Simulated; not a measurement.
# NiSe3: one candidate structure

Where does NiSe3 go from the start given, BiF3 (D0_3) type (Fm-3m, No. 225)?

Method: DFT PBE, scalar-relativistic, plane waves, PAW.

## (1) The structure to begin with

It takes space group Fm-3m (No. 225, cubic). The conventional cell has a = 7.384 Å, b = 7.384 Å, c = 7.384 Å, α = 90.00°, β = 90.00°, γ = 90.00°. Ni (site symmetry m-3m) has 8 Se at 3.20 Å as nearest neighbours. Around Se (site symmetry m-3m) lie 8 Se at 3.20 Å. Se (site symmetry -43m) is surrounded by 4 Ni at 3.20 Å and 4 Se at 3.20 Å.

Coordinates:

```
Ni Se
1.0
     0.00000    3.69200    3.69200
     3.69200    0.00000    3.69200
     3.69200    3.69200    0.00000
Ni Se
1 3
Direct
  0.00000 0.00000 0.00000
  0.50000 0.50000 0.50000
  0.25000 0.25000 0.25000
  0.75000 0.75000 0.75000
```

## (2) Probe: one point at the start

input.yaml

```yaml
crystal:
  lattice:
    - [0.0, 3.6920021447, 3.6920021447]
    - [3.6920021447, 0.0, 3.6920021447]
    - [3.6920021447, 3.6920021447, 0.0]
  atoms:
    - { symbol: Ni, position: [0.0, 0.0, 0.0], spin: 2.0 }
    - { symbol: Se, position: [0.5, 0.5, 0.5] }
    - { symbol: Se, position: [0.25, 0.25, 0.25] }
    - { symbol: Se, position: [0.75, 0.75, 0.75] }
basis:
  ecutwfc: 420
kpoints:
  mp_grid: { grid: [4, 4, 4] }
hamiltonian:
  xc: pbe
scf:
  occupations: { method: gaussian, width: 0.1 }
  lower_state_search: "off"
output:
  forces: true
  stress: true
  eigenvalues: true
  populations: true
magnetization:
  spin_polarized: true
```

Command:

```console
> dft run input.yaml --threads 1 --pin off --max-ram 2560MiB --backend cpu --events-out ev --progress --plain --runs-dir out
```

The program printed, shortened:

```text
Warning: RAYON_NUM_THREADS=1 ignored (pool sized by the plan → 1); use --threads N
[...]
Pseudopotentials: kind: paw
Pseudopotential: Ni, paw, valence charge 18, recommended cutoff 420 eV (normal), Ni.paw
Pseudopotential: Se, paw, valence charge 16, recommended cutoff 420 eV (normal), Se.paw
Functional definition: PBE
[...]
Crystal: 4 atoms, lattice volume = 100.650 Å³
Basis set: ecut = 420 eV, 1989 PW (Γ), exchange–correlation on 72×72×72 points (8 copies of the dense FFT grid, shifted against one another)
Bands: 41, of which v1, the nominal top of the filled ones, is band 33 counted from 1 (32 counted from 0)
Symmetry: 48 space group operations
Space group: Fm-3m (ITA 225), of the structure as read, at distance tolerance 4.7e-5 Å
Magnetic group: BNS 225.116 (UNI 1618), of the structure as read, at distance tolerance 4.7e-5 Å
k-points: 8 of 64
[...]
Starting moments: Σ|m| = 2 μB on 1 of 4 sites
[...]
SCF iter   1: F=—  HF=-22252.077126 eV  |F-HF|=—  |Δ(HF+E_count)|=         —  Δρ=2.03e-1 (↑3.24e-2 ↓2.03e-1)  dr2=5.20e1  dr2_m=7.44e0  M=0.047 μB ∫|m|=0.126 μB  β_m=0.30  ethr=3.10e-3  ⟨swp⟩=6.9  Hψ=2384  notcnv=0
[...]
spin=Collinear: Kerker preconditioning applied to the charge; magnetization (m = ρ↑ − ρ↓) channel mixes plain (no charge-response kernel on spin).
[...]
spin-set hold released at iteration 2 (the charge has settled, or the pull on large starting moments outlasts its swing): the magnetisation degrees of freedom join the quasi-Newton model from the next iteration; the mixer history was flushed
[...]
SCF iter  17: F=-22242.921115 eV  HF=-22242.921115 eV  |F-HF|=6.54e-8  |Δ(HF+E_count)|=   1.52e-8  Δρ=6.26e-6 (↑3.17e-6 ↓6.26e-6)  dr2=6.53e-8  dr2_m=5.60e-9  M=0.884 μB ∫|m|=1.431 μB  ethr=1.52e-10  ⟨swp⟩=8.8  Hψ=2569  notcnv=0
[...]
SCF converged after 17 iterations
Magnetization: 0.8835 μB (33.4418 up, 32.5582 down)
Absolute magnetization: 1.4157 μB (∫|ρ↑−ρ↓|, with the PAW one-centre terms)
Spin contamination: 0.2316 ħ² per cell (⟨S²⟩ above its minimum at these occupations)
Per-site moments (μB) at R_I (Å): [(0.9649033202368766, 1.318914154856443), (-0.18559254641665568, 1.318914154856443), (0.07478430809824864, 1.318914154856443), (0.07478430809824896, 1.318914154856443)]
Free energy (F): -22242.921115 eV
[...]
E sigma→0 (E₀):  -22242.907366 eV
Entropy (-TS):   -0.027498 eV (-6.874 meV/atom)
Fermi energy:    7.181230 eV
[...]
--- Forces (eV/Å), atoms counted from 1 ---
  atom   1  Ni     0.00000000    -0.00000000    -0.00000000
  atom   2  Se    -0.00000000     0.00000000     0.00000000
  atom   3  Se     0.00000000     0.00000000    -0.00000000
  atom   4  Se     0.00000000     0.00000000    -0.00000000
[...]
--- Stress (GPa, compression-positive) ---
      -11.878803       0.000000      -0.000000
        0.000000     -11.878803       0.000000
        0.000000       0.000000     -11.878803
  P = ⅓ Tr σ = -11.8788 GPa (-118.788 kbar)
--- Band table (eV; the first three rows and the last of 16) ---
[...]
--- Löwdin populations: 4 sites ---
  site symbol       q [e]    m [muB]
     0     Ni     17.4020     0.9540
     1     Se     15.9541    -0.2292
     2     Se     16.2211     0.0919
     3     Se     16.2211     0.0919
  spilling = 0.003056 (of n_electrons = 66.000000)
```

It took 6.5 s on 1 thread of AMD EPYC 7B13 (Zen 3), shared host; peak memory 0.44 GiB.

Site by site:

```
atom  moment in the atom's sphere (μB)  Löwdin electrons
 Ni1                              0.96             17.40
 Se2                             -0.19             15.95
 Se3                              0.07             16.22
 Se4                              0.07             16.22
```

The Löwdin counts miss 0.20 of the 66 electrons, which the atomic orbitals do not span, so they are no charges.

From the probe: pressure -11.9 GPa, largest force 0.00 eV/Å, gap on this mesh none (metal). Stress or forces are large, so a loose relaxation on a coarse mesh comes first.

## (3) A loose first relaxation

input.yaml, as its differences from that of step 2:

```diff
@@ -6,4 +6,4 @@
   atoms:
-    - { symbol: Ni, position: [0.0, 0.0, 0.0], spin: 2.0 }
-    - { symbol: Se, position: [0.5, 0.5, 0.5] }
+    - { symbol: Ni, position: [0.0, 0.0, 0.0], spin: 1.06 }
+    - { symbol: Se, position: [0.5, 0.5, 0.5], spin: -0.2 }
     - { symbol: Se, position: [0.25, 0.25, 0.25] }
@@ -26 +26,6 @@
   spin_polarized: true
+relax:
+  adjacent_minimum: "off"
+  f_tol: 0.04
+  max_steps: 70
+  cell: { stress_tol: 0.4 }
```

Command:

```console
> dft run input.yaml --threads 1 --pin off --max-ram 2560MiB --backend cpu --events-out ev --progress --plain --runs-dir out
```

The program printed:

```text
Warning: RAYON_NUM_THREADS=1 ignored (pool sized by the plan → 1); use --threads N
Engine: dft, x86_64-unknown-linux-gnu
[... 4 set-up lines as earlier in the session ...]
  parameter kappa = 0.804
  parameter beta = 0.06672455060314922
  exchange = pbe_x(kappa = kappa, mu = beta*pi^2/3)
  correlation = pbe_c(beta = beta)
Crystal: 4 atoms, lattice volume = 100.650 Å³
Basis set: ecut = 420 eV, 1989 PW (Γ), exchange–correlation on 72×72×72 points (8 copies of the dense FFT grid, shifted against one another)
Bands: 41, of which v1, the nominal top of the filled ones, is band 33 counted from 1 (32 counted from 0)
[... 2 set-up lines as earlier in the session ...]
Magnetic group: BNS 225.116 (UNI 1618), of the structure as read, at distance tolerance 4.7e-5 Å
k-points: 8 of 64
Non-local potential: Ni, projectors of the file, l = 0: 3, l = 1: 2, l = 2: 3, l = 3: 1
Non-local potential: Se, projectors of the file, l = 0: 2, l = 1: 2, l = 2: 3, l = 3: 1
PAW form: soft (Blöchl's): semilocal exchange-correlation on the pseudo side does not see the compensation charge
PAW one-centre angular grid: Ni, 590 points (default); XC on 64 Gauss nodes
PAW one-centre angular grid: Se, 590 points (default); XC on 64 Gauss nodes
Initial density: superposition of atomic densities (chi_scale 0.1, normalization cell, long waves kept (reshape's long-wave potential 0.01 eV rms))
Starting moments: Σ|m| = 1.26 μB on 2 of 4 sites
Initial wavefunctions: pseudopotential atomic-orbital guess
Functional: x = pbe(κ = 0.804, μ = 0.2195149727645171), c = pbe(β = 0.06672455060314922)
SCF iter   1: F=—  HF=-22252.768788 eV  |F-HF|=—  |Δ(HF+E_count)|=         —  Δρ=1.61e-1 (↑6.95e-2 ↓1.61e-1)  dr2=5.22e1  dr2_m=2.04e0  M=0.018 μB ∫|m|=0.104 μB  β_m=0.30  ethr=3.10e-3  ⟨swp⟩=7.0  Hψ=2367  notcnv=0
preconditioner: auto → Kerker (q_TF=auto, 2.543 Å⁻¹)  [metal: Δε(μ)=0.034 eV  Ē_g=9.473 eV  σ=0.100 eV  W_gap=0.19  n_scr=26 (ndim 8)  ℏωp=19.6 eV  f_vac=0.000  D(μ)=2.25/eV (n_scr^D=14)]
spin=Collinear: Kerker preconditioning applied to the charge; magnetization (m = ρ↑ − ρ↓) channel mixes plain (no charge-response kernel on spin).
SCF iter   2: F=—  HF=-22244.296478 eV  |F-HF|=—  |Δ(HF+E_count)|=    8.47e0  Δρ=4.84e-2 (↑2.13e-2 ↓4.84e-2)  dr2=7.29e0  dr2_m=6.25e-1  M=0.082 μB ∫|m|=0.262 μB  β_m=0.30  ethr=3.10e-3  ⟨swp⟩=3.8  Hψ=1656  notcnv=0  defer=22
SCF iter   3: F=—  HF=-22243.564903 eV  |F-HF|=—  |Δ(HF+E_count)|=   7.32e-1  Δρ=1.15e-1 (↑4.14e-2 ↓1.15e-1)  dr2=1.72e1  dr2_m=1.36e0  M=1.375 μB ∫|m|=1.476 μB  β_m=0.30  ethr=3.10e-3  ⟨swp⟩=2.8  Hψ=906  notcnv=1  defer=25
SCF iter   4: F=—  HF=-22246.350443 eV  |F-HF|=—  |Δ(HF+E_count)|=    2.79e0  Δρ=1.15e-1 (↑4.53e-2 ↓1.15e-1)  dr2=2.69e1  dr2_m=1.16e0  M=0.018 μB ∫|m|=0.116 μB  β_m=0.30  ethr=3.10e-3  ⟨swp⟩=3.7  Hψ=1505  notcnv=0  defer=23
SCF iter   5: F=—  HF=-22242.950591 eV  |F-HF|=—  |Δ(HF+E_count)|=    3.40e0  Δρ=3.10e-2 (↑1.10e-2 ↓3.10e-2)  dr2=2.38e0  dr2_m=1.01e-1  M=0.307 μB ∫|m|=0.447 μB  β_m=0.30  ethr=3.10e-3  ⟨swp⟩=2.9  Hψ=1033  notcnv=0  defer=22
SCF iter   6: F=—  HF=-22242.899640 eV  |F-HF|=—  |Δ(HF+E_count)|=   5.10e-2  Δρ=1.62e-2 (↑1.16e-2 ↓1.62e-2)  dr2=9.44e-1  dr2_m=8.69e-3  M=0.424 μB ∫|m|=0.567 μB  β_m=0.30  ethr=3.10e-3  ⟨swp⟩=1.8  Hψ=809  notcnv=0  defer=22
SCF iter   7: F=—  HF=-22242.883640 eV  |F-HF|=—  |Δ(HF+E_count)|=   1.60e-2  Δρ=2.52e-2 (↑5.04e-3 ↓2.52e-2)  dr2=3.90e-1  dr2_m=2.03e-1  M=0.767 μB ∫|m|=0.936 μB  β_m=1.00  ethr=1.43e-3  ⟨swp⟩=1.9  Hψ=682  notcnv=0  defer=23
SCF iter   8: F=—  HF=-22242.850232 eV  |F-HF|=—  |Δ(HF+E_count)|=   3.34e-2  Δρ=1.81e-3 (↑1.05e-3 ↓1.81e-3)  dr2=4.11e-3  dr2_m=6.40e-4  M=0.780 μB ∫|m|=0.998 μB  β_m=1.00  ethr=5.91e-4  ⟨swp⟩=1.9  Hψ=826  notcnv=0  defer=24
SCF iter   9: F=—  HF=-22242.884593 eV  |F-HF|=—  |Δ(HF+E_count)|=   3.44e-2  Δρ=1.69e-2 (↑5.37e-3 ↓1.69e-2)  dr2=4.84e-1  dr2_m=3.24e-2  M=0.656 μB ∫|m|=0.903 μB  β_m=0.30  ethr=6.23e-6  ⟨swp⟩=2.0  Hψ=1177  notcnv=0  defer=24
Mixer restart at iter 9: flushing history
spin-set hold released at iteration 9 (site moments contracting): the magnetisation degrees of freedom join the quasi-Newton model from the next iteration; the mixer history was flushed
SCF iter  10: F=—  HF=-22243.018060 eV  |F-HF|=—  |Δ(HF+E_count)|=   1.33e-1  Δρ=5.98e-2 (↑1.11e-2 ↓5.98e-2)  dr2=4.75e0  dr2_m=5.63e-1  M=1.160 μB ∫|m|=1.508 μB  β_m=0.12  ethr=6.23e-6  ⟨swp⟩=3.0  Hψ=1341  notcnv=0  defer=24  recentre
SCF iter  11: F=—  HF=-22242.884574 eV  |F-HF|=—  |Δ(HF+E_count)|=   1.33e-1  Δρ=6.04e-3 (↑4.01e-3 ↓6.04e-3)  dr2=1.01e-1  dr2_m=1.13e-3  M=0.749 μB ∫|m|=1.011 μB  β_m=0.06  ethr=6.23e-6  ⟨swp⟩=2.4  Hψ=1429  notcnv=0  defer=27
SCF iter  12: F=—  HF=-22242.888607 eV  |F-HF|=—  |Δ(HF+E_count)|=   4.03e-3  Δρ=4.56e-3 (↑2.29e-3 ↓4.56e-3)  dr2=4.43e-3  dr2_m=1.07e-2  M=0.843 μB ∫|m|=1.123 μB  β_m=0.21  ethr=6.23e-6  ⟨swp⟩=2.0  Hψ=837  notcnv=0  defer=27
SCF iter  13: F=—  HF=-22242.899802 eV  |F-HF|=—  |Δ(HF+E_count)|=   1.12e-2  Δρ=6.40e-3 (↑2.80e-3 ↓6.40e-3)  dr2=1.27e-2  dr2_m=1.95e-2  M=0.872 μB ∫|m|=1.171 μB  β_m=0.76  ethr=6.23e-6  ⟨swp⟩=2.0  Hψ=897  notcnv=0  defer=27
SCF iter  14: F=—  HF=-22242.933816 eV  |F-HF|=—  |Δ(HF+E_count)|=   3.40e-2  Δρ=2.45e-2 (↑1.75e-3 ↓2.45e-2)  dr2=5.97e-1  dr2_m=1.29e-1  M=0.986 μB ∫|m|=1.405 μB  β_m=0.43  ethr=6.23e-6  ⟨swp⟩=2.0  Hψ=1184  notcnv=0  defer=27  recentre
SCF iter  15: F=—  HF=-22242.911807 eV  |F-HF|=—  |Δ(HF+E_count)|=   2.20e-2  Δρ=4.78e-3 (↑3.25e-3 ↓4.78e-3)  dr2=4.01e-3  dr2_m=1.40e-2  M=0.782 μB ∫|m|=1.191 μB  β_m=0.79  ethr=6.23e-6  ⟨swp⟩=2.0  Hψ=1207  notcnv=0  defer=27
SCF iter  16: F=—  HF=-22242.916553 eV  |F-HF|=—  |Δ(HF+E_count)|=   4.75e-3  Δρ=3.11e-3 (↑2.35e-3 ↓3.11e-3)  dr2=1.81e-3  dr2_m=6.33e-3  M=0.798 μB ∫|m|=1.263 μB  β_m=0.50  ethr=6.07e-6  ⟨swp⟩=1.5  Hψ=907  notcnv=0  defer=27
SCF iter  17: F=—  HF=-22242.920087 eV  |F-HF|=—  |Δ(HF+E_count)|=   3.53e-3  Δρ=1.12e-3 (↑1.12e-3 ↓9.43e-4)  dr2=2.72e-3  dr2_m=4.36e-4  M=0.833 μB ∫|m|=1.339 μB  β_m=0.84  ethr=2.74e-6  ⟨swp⟩=2.4  Hψ=1156  notcnv=0  defer=27
SCF iter  18: F=—  HF=-22242.921103 eV  |F-HF|=—  |Δ(HF+E_count)|=   1.02e-3  Δρ=4.57e-4 (↑3.37e-4 ↓4.57e-4)  dr2=6.27e-4  dr2_m=1.73e-5  M=0.883 μB ∫|m|=1.428 μB  β_m=0.76  ethr=2.74e-6  ⟨swp⟩=2.5  Hψ=1019  notcnv=0  defer=27
SCF iter  19: F=—  HF=-22242.921097 eV  |F-HF|=—  |Δ(HF+E_count)|=   5.77e-6  Δρ=3.96e-4 (↑1.07e-4 ↓3.96e-4)  dr2=1.42e-4  dr2_m=4.37e-5  M=0.880 μB ∫|m|=1.419 μB  β_m=0.88  ethr=9.49e-7  ⟨swp⟩=1.2  Hψ=640  notcnv=0  defer=27
SCF iter  20: F=—  HF=-22242.921114 eV  |F-HF|=—  |Δ(HF+E_count)|=   1.72e-5  Δρ=4.43e-4 (↑7.89e-5 ↓4.43e-4)  dr2=2.37e-4  dr2_m=3.46e-5  M=0.881 μB ∫|m|=1.421 μB  β_m=0.72  ethr=2.15e-7  ⟨swp⟩=1.0  Hψ=629  notcnv=0  defer=27
SCF iter  21: F=—  HF=-22242.921107 eV  |F-HF|=—  |Δ(HF+E_count)|=   6.98e-6  Δρ=3.23e-5 (↑2.83e-5 ↓3.23e-5)  dr2=1.63e-7  dr2_m=8.15e-7  M=0.886 μB ∫|m|=1.427 μB  β_m=0.86  ethr=2.15e-7  ⟨swp⟩=1.0  Hψ=629  notcnv=0  defer=27
SCF iter  22: F=—  HF=-22242.921115 eV  |F-HF|=—  |Δ(HF+E_count)|=   7.65e-6  Δρ=5.86e-5 (↑1.48e-5 ↓5.86e-5)  dr2=3.75e-6  dr2_m=8.05e-7  M=0.886 μB ∫|m|=1.429 μB  β_m=0.86  ethr=1.52e-10  ⟨swp⟩=10.4  Hψ=3009  notcnv=0
iter 23 did not close the SCF: its close was put off for a magnetic moment that had not settled (scf_convergence_deferred on its scf_iter line)
SCF iter  23: F=-22242.921115 eV  HF=-22242.921115 eV  |F-HF|=2.12e-8  |Δ(HF+E_count)|=   4.47e-7  Δρ=8.75e-6 (↑6.16e-6 ↓8.75e-6)  dr2=7.18e-9  dr2_m=4.95e-8  M=0.884 μB ∫|m|=1.431 μB  β_m=0.93  ethr=1.52e-10  ⟨swp⟩=2.9  Hψ=2510  notcnv=0
SCF iter  24: F=—  HF=-22242.921115 eV  |F-HF|=—  |Δ(HF+E_count)|=   1.52e-7  Δρ=3.57e-5 (↑8.91e-6 ↓3.57e-5)  dr2=1.82e-6  dr2_m=1.87e-7  M=0.883 μB ∫|m|=1.431 μB  β_m=0.93  ethr=1.09e-11  ⟨swp⟩=2.4  Hψ=1195  notcnv=0
SCF iter  25: F=-22242.921115 eV  HF=-22242.921115 eV  |F-HF|=1.18e-8  |Δ(HF+E_count)|=   3.73e-8  Δρ=2.25e-6 (↑1.55e-6 ↓2.25e-6)  dr2=2.40e-9  dr2_m=2.73e-9  M=0.883 μB ∫|m|=1.431 μB  ethr=1.09e-11  ⟨swp⟩=2.0  Hψ=2105  notcnv=0
SCF 1 converged in 25 iterations: F = -22242.921115 eV  dr2 = 2.40e-9
relax step   1: F+E_penalty+E_count = -22242.92111533 eV  Δ(F+E_penalty+E_count) = +0.000e0 eV  max|allowed force component| = 5.060e-19 eV/Å  Δτ_max = 0.0000 Å  P = -11.879 GPa  Ω = 100.650 Å³  (25 SCF iters, dr2 threshold 1.00e-7 eV, accepted)
[... 28 lines left out ...]
relax step   2: F+E_penalty+E_count = -22243.89819579 eV  Δ(F+E_penalty+E_count) = -9.771e-1 eV  max|allowed force component| = 7.517e-18 eV/Å  Δτ_max = 0.0000 Å  P = -9.972 GPa  Ω = 86.636 Å³  energy of the carried Pulay correction = +1.500e-3 eV  (19 SCF iters, dr2 threshold 4.00e-7 eV, accepted)
[... 20 lines left out ...]
relax step   3: F+E_penalty+E_count = -22244.49518407 eV  Δ(F+E_penalty+E_count) = -5.970e-1 eV  max|allowed force component| = 2.544e-17 eV/Å  Δτ_max = 0.0000 Å  P = -3.913 GPa  Ω = 73.987 Å³  energy of the carried Pulay correction = +3.062e-3 eV  (15 SCF iters, dr2 threshold 4.00e-7 eV, accepted)
[... 23 lines left out ...]
relax step   4: F+E_penalty+E_count = -22244.52315579 eV  Δ(F+E_penalty+E_count) = -2.797e-2 eV  max|allowed force component| = 2.776e-17 eV/Å  Δτ_max = 0.0000 Å  P = +3.200 GPa  Ω = 67.631 Å³  energy of the carried Pulay correction = +3.936e-3 eV  (16 SCF iters, dr2 threshold 4.00e-7 eV, accepted)
[... 17 lines left out ...]
relax step   5: F+E_penalty+E_count = -22244.54640206 eV  Δ(F+E_penalty+E_count) = -2.325e-2 eV  max|allowed force component| = 5.089e-17 eV/Å  Δτ_max = 0.0000 Å  P = +0.003 GPa  Ω = 70.068 Å³  energy of the carried Pulay correction = +3.593e-3 eV  (12 SCF iters, dr2 threshold 4.00e-7 eV, accepted)
[... 14 lines left out ...]
relax step   6: F+E_penalty+E_count = -22244.54276315 eV  Δ(F+E_penalty+E_count) = +3.639e-3 eV  max|allowed force component| = 3.469e-17 eV/Å  Δτ_max = 0.0000 Å  P = -0.000 GPa  Ω = 70.068 Å³  stress off target by 3.61e-4 GPa  SCF on the basis re-selected at this cell (its energy is not comparable with the rows above)  (9 SCF iters)
basis re-selected at this cell: Δ(F+E_penalty+E_count) = +3.639e-3 eV, ΔP = -0.004 GPa vs the last step (what re-selecting the basis moved, of the pressure what is left beyond the Pulay correction that the steps carried, after the strain that the cell walked since its last selection, with what the two solves' SCF thresholds leave and, on support functions, any second-order correction that the steps lacked; it is no measure of the basis error at this ecutwfc). The dense FFT grid was sized anew with the basis: this SCF ran on 32×32×32 points, the steps before it on 36×36×36, so part of this shift can come from that change (see relax.cell in the input reference). This SCF's stress stands 3.61e-4 GPa from its target on what of the cell is left free (relax.cell.stress_tol is 4.00e-1 GPa) and its largest allowed force component is 3.47e-17 eV/Å (relax.f_tol is 4.00e-2 eV/Å): within both
SCF converged after 9 iterations
Magnetization: 0.4619 μB (33.2309 up, 32.7691 down)
Absolute magnetization: 0.6725 μB (∫|ρ↑−ρ↓|, with the PAW one-centre terms)
Spin contamination: 0.0274 ħ² per cell (⟨S²⟩ above its minimum at these occupations)
Per-site moments (μB) at R_I (Å): [(0.43105976880736296, 1.1689214432263717), (-0.06765235555940158, 1.1689214432263721), (0.055761415349264536, 1.1689214432263726), (0.055761415349264584, 1.1689214432263717)]
Free energy (F): -22244.542763 eV
Harris-Foulkes:  -22244.542763 eV  (|F-HF|=6.91e-11)
Internal energy: -22244.532292 eV  (E = F + TS)
E sigma→0 (E₀):  -22244.537528 eV
Entropy (-TS):   -0.010471 eV (-2.618 meV/atom)
Fermi energy:    12.995565 eV
--- Per-component energies (eV) ---
  E_band       = -1326.628598
  E_kinetic    = 634.448326
  E_local      = -9949.353393  (includes V_loc(G=0)·N_el)
  E_nonlocal   = -1133.677218
  E_hartree    = 4707.770836
  E_xc         = -394.101064
  E_vxc        = -399.617835  (∫ρ·V_xc dr)
  E_paw        = -7377.201111  (= ΣΔE_a)
  E_vpaw       = 106.030851  (= ΣTr[D̂ρ^β])
  E_aug_tail   = -0.001227  (compensation charges beyond the density's cutoff)
  E_ewald      = -8732.417442
  E_smearing   = -0.010471  (= −TS)
  E_closure    = 0.000000  (closes the sum)
  Σ components = -22244.542763   (vs F -22244.542763, Δ=0.00e0)
--- Forces (eV/Å), atoms counted from 1 ---
  atom   1  Ni     0.00000000     0.00000000    -0.00000000
  atom   2  Se     0.00000000     0.00000000    -0.00000000
  atom   3  Se    -0.00000000    -0.00000000     0.00000000
  atom   4  Se     0.00000000     0.00000000     0.00000000
  max |Σ_I F_I| component: 1.16e-17 eV/Å
--- Stress (GPa, compression-positive) ---
       -0.000361      -0.000000      -0.000000
       -0.000000      -0.000361      -0.000000
       -0.000000      -0.000000      -0.000361
  P = ⅓ Tr σ = -0.0004 GPa (-0.004 kbar)
--- Band table (eV; the first three rows and the last of 16) ---
  k-point 0 ↑: bands = ["-89.9319", "-50.3522", "-50.3522", "-50.3522", "-36.0550", "-36.0550", "-36.0550", "-36.0543", "-36.0543", "-35.4698", "-35.4698", "-35.4663", "-35.4663", "-35.4663", "-35.4641", "-35.4641", "-35.4641", "-35.4633", "-35.4633", "-3.5720", "1.0633", "2.1918", "8.3102", "8.3102", "8.3102", "8.8886", "8.8886", "8.8886", "11.4402", "11.4402", "12.4082", "12.4082", "12.4082", "12.5477", "12.5477", "12.5477", "15.2531", "18.2327", "18.2327", "21.4646", "21.4646"]
[... 3 lines left out ...]
--- Relaxed structure (5 steps of the walk, 5 accepted, 1 SCFs on fresh bases) ---
  F+E_penalty+E_count = -22244.54276315 eV   max|allowed force component| = 3.469e-17 eV/Å   (the final SCF, on the basis selected at the relaxed cell)
  cell:  # Å, volume = 70.0684 Å³
    - [-1.0748050282554678e-33, 3.272131441979501, 3.272131441979501]
    - [3.272131441979501, -1.218112475948557e-34, 3.272131441979501]
    - [3.272131441979501, 3.272131441979501, -3.0492617009359543e-34]
  atoms:
    - { symbol: Ni, position: [1.050173477198313e-33, -1.0628071686244098e-33, -4.514698026304716e-34] }
    - { symbol: Se, position: [0.5, 0.5, 0.5] }
    - { symbol: Se, position: [0.25, 0.25, 0.25] }
    - { symbol: Se, position: [0.7499999999999997, 0.7500000000000001, 0.7500000000000001] }
--- Löwdin populations: 4 sites ---
  site symbol       q [e]    m [muB]
     0     Ni     17.4725     0.4162
     1     Se     15.8516    -0.0938
     2     Se     16.1453     0.0765
     3     Se     16.1453     0.0765
  spilling = 0.005838 (of n_electrons = 66.000000)
```

Run time: 27 s. Hardware: 1 thread of AMD EPYC 7B13 (Zen 3), shared host; peak memory 0.47 GiB.

The steps of the relaxation:

```csv
step,energy from step 1 (eV/cell),largest force component (eV/Å),pressure (GPa),volume (Å³)
1,0.0000,0.0000,-11.88,100.65
2,-0.9771,0.0000,-9.97,86.64
3,-1.5741,0.0000,-3.91,73.99
4,-1.6020,0.0000,3.20,67.63
5,-1.6253,0.0000,0.00,70.07
6,-1.6216,0.0000,0.00,70.07
```

Step 1 is the start. Step 6 repeats the geometry before it on a plane-wave basis chosen anew for that cell, so its energy need not be comparable with the rows above.

Lengths and angles in the start's conventional setting:

|  | before | after | change |
| --- | --- | --- | --- |
| a (Å) | 7.384 | 6.544 | -11.4 % |
| b (Å) | 7.384 | 6.544 | -11.4 % |
| c (Å) | 7.384 | 6.544 | -11.4 % |
| volume (Å³/atom) | 25.16 | 17.52 | -30.4 % |
| shortest distance (Å) | 3.197 | 2.834 | -11.4 % |
| space group (0.01 Å) | Fm-3m | Fm-3m | same |

Forces and stress were held to the start's 48 operations: a distortion of lower symmetry was not tested.

By site:

```
atom  moment in the atom's sphere (μB)  Löwdin electrons
 Ni1                              0.43             17.47
 Se2                             -0.07             15.85
 Se3                              0.06             16.15
 Se4                              0.06             16.15
```

The Löwdin counts miss 0.39 of the 66 electrons, which the atomic orbitals do not span, so they are no charges.

(Continued in part 2 of 2.)
